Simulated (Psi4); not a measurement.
# CrO3 (SMILES [O]=[Cr](=[O])=[O]): TPSSh/def2-SVP

Aim: the vertical singlet–triplet gap of CrO3 at TPSSh/def2-SVP, from 2 runs. The job is set up through a Python script.

The results are computed with Psi4 1.11.

5 further runs of the same task are left out: 3 that didn't finish, 2 set aside as unsound or not needed.

## Step 1: The molecule

The species is CrO3 (4 atoms), meant as a singlet with charge 0. As SMILES, `[O]=[Cr](=[O])=[O]`. The shape comes from GFN2-xTB, which is rough for such elements, and wasn't checked as a minimum.

Bond lengths: Cr1–O2 1.558 Å, Cr1–O3 1.558 Å, Cr1–O4 1.558 Å. Angles: O2–Cr1–O3 112.0°, O2–Cr1–O4 112.0°, O3–Cr1–O4 112.0°.

## Step 2: A single-point energy at TPSSh/def2-SVP

calc.py

```python
import psi4

psi4.set_memory('1600 MB')
psi4.set_num_threads(1)
psi4.core.set_output_file('psi4.out', False)

mol = psi4.geometry("""
0 1
Cr    -0.00570697     0.00493219     0.63925655
O      2.81947138    -0.05126827    -0.18772539
O     -1.36417439     2.46327690    -0.24311327
O     -1.44957112    -2.41694082    -0.20841789
units bohr
symmetry c1
""")

psi4.set_options({
    'puream': True,
    'e_convergence': 1e-09,
    'd_convergence': 1e-08,
    'scf_type': 'pk',
    'dft_radial_points': 99,
    'dft_spherical_points': 590,
})

e_tot, wfn = psi4.energy("tpssh/def2-SVP", return_wfn=True)
psi4.oeprop(wfn, "MULLIKEN_CHARGES", "WIBERG_LOWDIN_INDICES", "DIPOLE")
print(f'tpssh/def2-SVP energy: {e_tot:.10f} Eh')
for k, v in sorted(psi4.core.scalar_variables().items()):
    print(f'{k:45s} {v:18.10f}')
```

Run with:

```
$ python calc.py
```

psi4.out:

```text
[...]
  Running in c1 symmetry.
[...]
  Nuclear repulsion =  234.974325912881994
[...]
  Multiplicity = 1
[...]
  Nalpha       = 24
  Nbeta        = 24
[...]
    Number of basis functions: 73
[...]
   @RKS iter   1: -1269.16091867049613   -1.27129e-01   1.99268e-02 DIIS/ADIIS
[...]
   @RKS iter  14: -1269.84278095826448   -3.86535e-12   3.28433e-09 DIIS
[...]
    Orbital Energies [Eh]
    ---------------------
    Doubly Occupied:
       1A   -215.723868     2A    -24.790511     3A    -21.065817
       4A    -21.065557     5A    -21.065556     6A    -19.110899
       7A    -19.110887     8A    -19.110881     9A     -2.998632
      10A     -1.955714    11A     -1.955693    12A     -1.945783
      13A     -0.920354    14A     -0.901088    15A     -0.901081
      16A     -0.442003    17A     -0.442001    18A     -0.414107
      19A     -0.414065    20A     -0.409616    21A     -0.346836
      22A     -0.327847    23A     -0.327846    24A     -0.299463
[...]
  @RKS Final Energy: -1269.84278095826448
   => Energetics <=
    Nuclear Repulsion Energy =            234.9743259128819943
    One-Electron Energy =               -2211.9390688065491304
    Two-Electron Energy =                 774.1325222726258062
    DFT Exchange-Correlation Energy =     -67.0105603372229837
    Empirical Dispersion Energy =           0.0000000000000000
    VV10 Nonlocal Energy =                  0.0000000000000000
    Total Energy =                      -1269.8427809582644841
[...]
 Multipole Moments:
 ------------------------------------------------------------------------------------
     Multipole            Electronic (a.u.)      Nuclear  (a.u.)        Total (a.u.)
 ------------------------------------------------------------------------------------
 L = 1.  Multiply by 2.5417464519 to convert [e a0] to [Debye]
 Dipole X            :         -0.0195400            0.0072355           -0.0123045
 Dipole Y            :          0.0166184           -0.0062481            0.0103703
 Dipole Z            :          2.1826640           -0.8098044            1.3728596
 Magnitude           :                                                    1.3729539
[...]
  Mulliken Charges: (a.u.)
   Center  Symbol    Alpha    Beta     Spin     Total
       1    CR    11.45292 11.45292  0.00000  1.09416
       2     O     4.18237  4.18237  0.00000 -0.36473
       3     O     4.18236  4.18236  0.00000 -0.36473
       4     O     4.18235  4.18235  0.00000 -0.36470
   Total alpha = 24.00000, Total beta = 24.00000, Total charge = -0.00000
  Wiberg Bond Indices using Orthogonal Lowdin Orbitals:
[...]
```

On the terminal:

```text
tpssh/def2-SVP energy: -1269.8427809583 Eh
CURRENT ENERGY                                  -1269.8427809583
CURRENT REFERENCE ENERGY                        -1269.8427809583
DD SOLVATION ENERGY                                 0.0000000000
DFT FUNCTIONAL TOTAL ENERGY                     -1269.8427809583
DFT TOTAL ENERGY                                -1269.8427809583
DFT VV10 ENERGY                                     0.0000000000
DFT XC ENERGY                                     -67.0105603372
GRID ELECTRONS ALPHA                               24.0000002059
GRID ELECTRONS BETA                                24.0000002059
GRID ELECTRONS TOTAL                               48.0000004119
NUCLEAR REPULSION ENERGY                          234.9743259129
ONE-ELECTRON ENERGY                             -2211.9390688065
PCM POLARIZATION ENERGY                             0.0000000000
PE ENERGY                                           0.0000000000
SCF ITERATION ENERGY                            -1269.8427809583
SCF ITERATIONS                                     14.0000000000
SCF TOTAL ENERGY                                -1269.8427809583
TWO-ELECTRON ENERGY                               774.1325222726
XC GRID RADIAL POINTS                              99.0000000000
XC GRID SPHERICAL POINTS                          590.0000000000
XC GRID TOTAL POINTS                           226383.0000000000
```

Wall time 20 s (1 thread of Intel Xeon 6975P-C (Granite Rapids), shared host); peak memory 0.77 GiB.

## Step 3: The triplet: energy and gradient at UTPSSh/def2-SVP

calc.py

```python
import psi4

psi4.set_memory('1600 MB')
psi4.set_num_threads(1)
psi4.set_output_file('output.dat', False)

mol = psi4.geometry("""
0 3
Cr    -0.003020     0.002610     0.338280
O      1.492000    -0.027130    -0.099340
O     -0.721890     1.303510    -0.128650
O     -0.767080    -1.278990    -0.110290
symmetry c1
""")

psi4.set_options({
    'reference': 'uks',
    'puream': True,
    'e_convergence': 1e-09,
    'd_convergence': 1e-08,
    'scf_type': 'pk',
    'dft_radial_points': 99,
    'dft_spherical_points': 590,
    'maxiter': 200,
})

energy_value = psi4.gradient('tpssh/def2-SVP')
print('gradient / Eh bohr^-1')
print(energy_value.np.round(6))
```

Run with:

```
$ python calc.py
```

output.dat:

```text
[...]
  Running in c1 symmetry.
[...]
  Nuclear repulsion =  234.974325877743723
[...]
  Multiplicity = 3
[...]
  Nalpha       = 25
  Nbeta        = 23
[...]
    Number of basis functions: 73
[...]
   @UKS iter   1: -1268.66526117125886    3.68529e-01   2.55266e-02 DIIS/ADIIS
[...]
   @UKS iter  24: -1269.79341722562936   -2.95586e-12   3.76164e-09 DIIS
[...]
   @S^2 Observed:                2.027232888E+00
[...]
    Orbital Energies [Eh]
    ---------------------
    Alpha Occupied:
       1A   -215.694720     2A    -24.770041     3A    -21.044092
       4A    -21.043696     5A    -21.043693     6A    -19.143372
       7A    -19.143342     8A    -19.143249     9A     -2.994158
      10A     -1.954267    11A     -1.954259    12A     -1.938177
      13A     -0.956038    14A     -0.936309    15A     -0.936217
      16A     -0.471331    17A     -0.471271    18A     -0.436383
      19A     -0.423979    20A     -0.423978    21A     -0.371106
      22A     -0.364881    23A     -0.364856    24A     -0.360736
      25A     -0.261057
    Alpha Virtual:
[...]
  @UKS Final Energy: -1269.79341722562936
   => Energetics <=
    Nuclear Repulsion Energy =            234.9743258777437234
    One-Electron Energy =               -2211.7291628862549260
    Two-Electron Energy =                 773.9669972404736882
    DFT Exchange-Correlation Energy =     -67.0055774575917127
    Empirical Dispersion Energy =           0.0000000000000000
    VV10 Nonlocal Energy =                  0.0000000000000000
    Total Energy =                      -1269.7934172256291276
[...]
 Multipole Moments:
 ------------------------------------------------------------------------------------
     Multipole            Electronic (a.u.)      Nuclear  (a.u.)        Total (a.u.)
 ------------------------------------------------------------------------------------
 L = 1.  Multiply by 2.5417464519 to convert [e a0] to [Debye]
 Dipole X            :         -0.0141956            0.0072355           -0.0069601
 Dipole Y            :          0.0117294           -0.0062480            0.0054813
 Dipole Z            :          1.6089185           -0.8098044            0.7991141
 Magnitude           :                                                    0.7991632
[...]
  -Total Gradient:
     Atom            X                  Y                   Z
    ------   -----------------  -----------------  -----------------
       1        0.000414080445    -0.000393630844    -0.045545752471
       2       -0.053789413773     0.001013927822     0.014645348115
       3        0.025876892598    -0.046844445268     0.015721194511
       4        0.027553624464     0.046205055668     0.015062921461
[...]
```

Standard output:

```text
gradient / Eh bohr^-1
[[ 0.000414 -0.000394 -0.045546]
 [-0.053789  0.001014  0.014645]
 [ 0.025877 -0.046844  0.015721]
 [ 0.027554  0.046205  0.015063]]
```

Run time: 54 s. Hardware: 1 thread of Intel Xeon 6975P-C (Granite Rapids), shared host; peak memory 0.77 GiB.

## Step 4: Summary of results

Level: TPSSh/def2-SVP.

```
                                        quantity           value
                           singlet: total energy  -1269.84278 Eh
                          singlet: dipole moment          3.49 D
                            singlet: HOMO energy        -8.15 eV
                            singlet: LUMO energy        -5.41 eV
                          singlet: HOMO–LUMO gap         2.74 eV
                           triplet: total energy  -1269.79342 Eh
                          triplet: dipole moment          2.03 D
     triplet: HOMO energy (highest over α and β)        -7.10 eV
      triplet: LUMO energy (lowest over α and β)        -7.10 eV
                                   triplet: ⟨S²⟩           2.027
               triplet: largest force on an atom      2.873 eV/Å
vertical energy of the triplet above the singlet        1.343 eV
```

What this shows: At this shape the triplet lies 1.34 eV (31 kcal/mol) above the singlet. Mulliken charges (singlet) run from -0.36 on O2 to +1.09 on Cr1; they depend strongly on the basis.
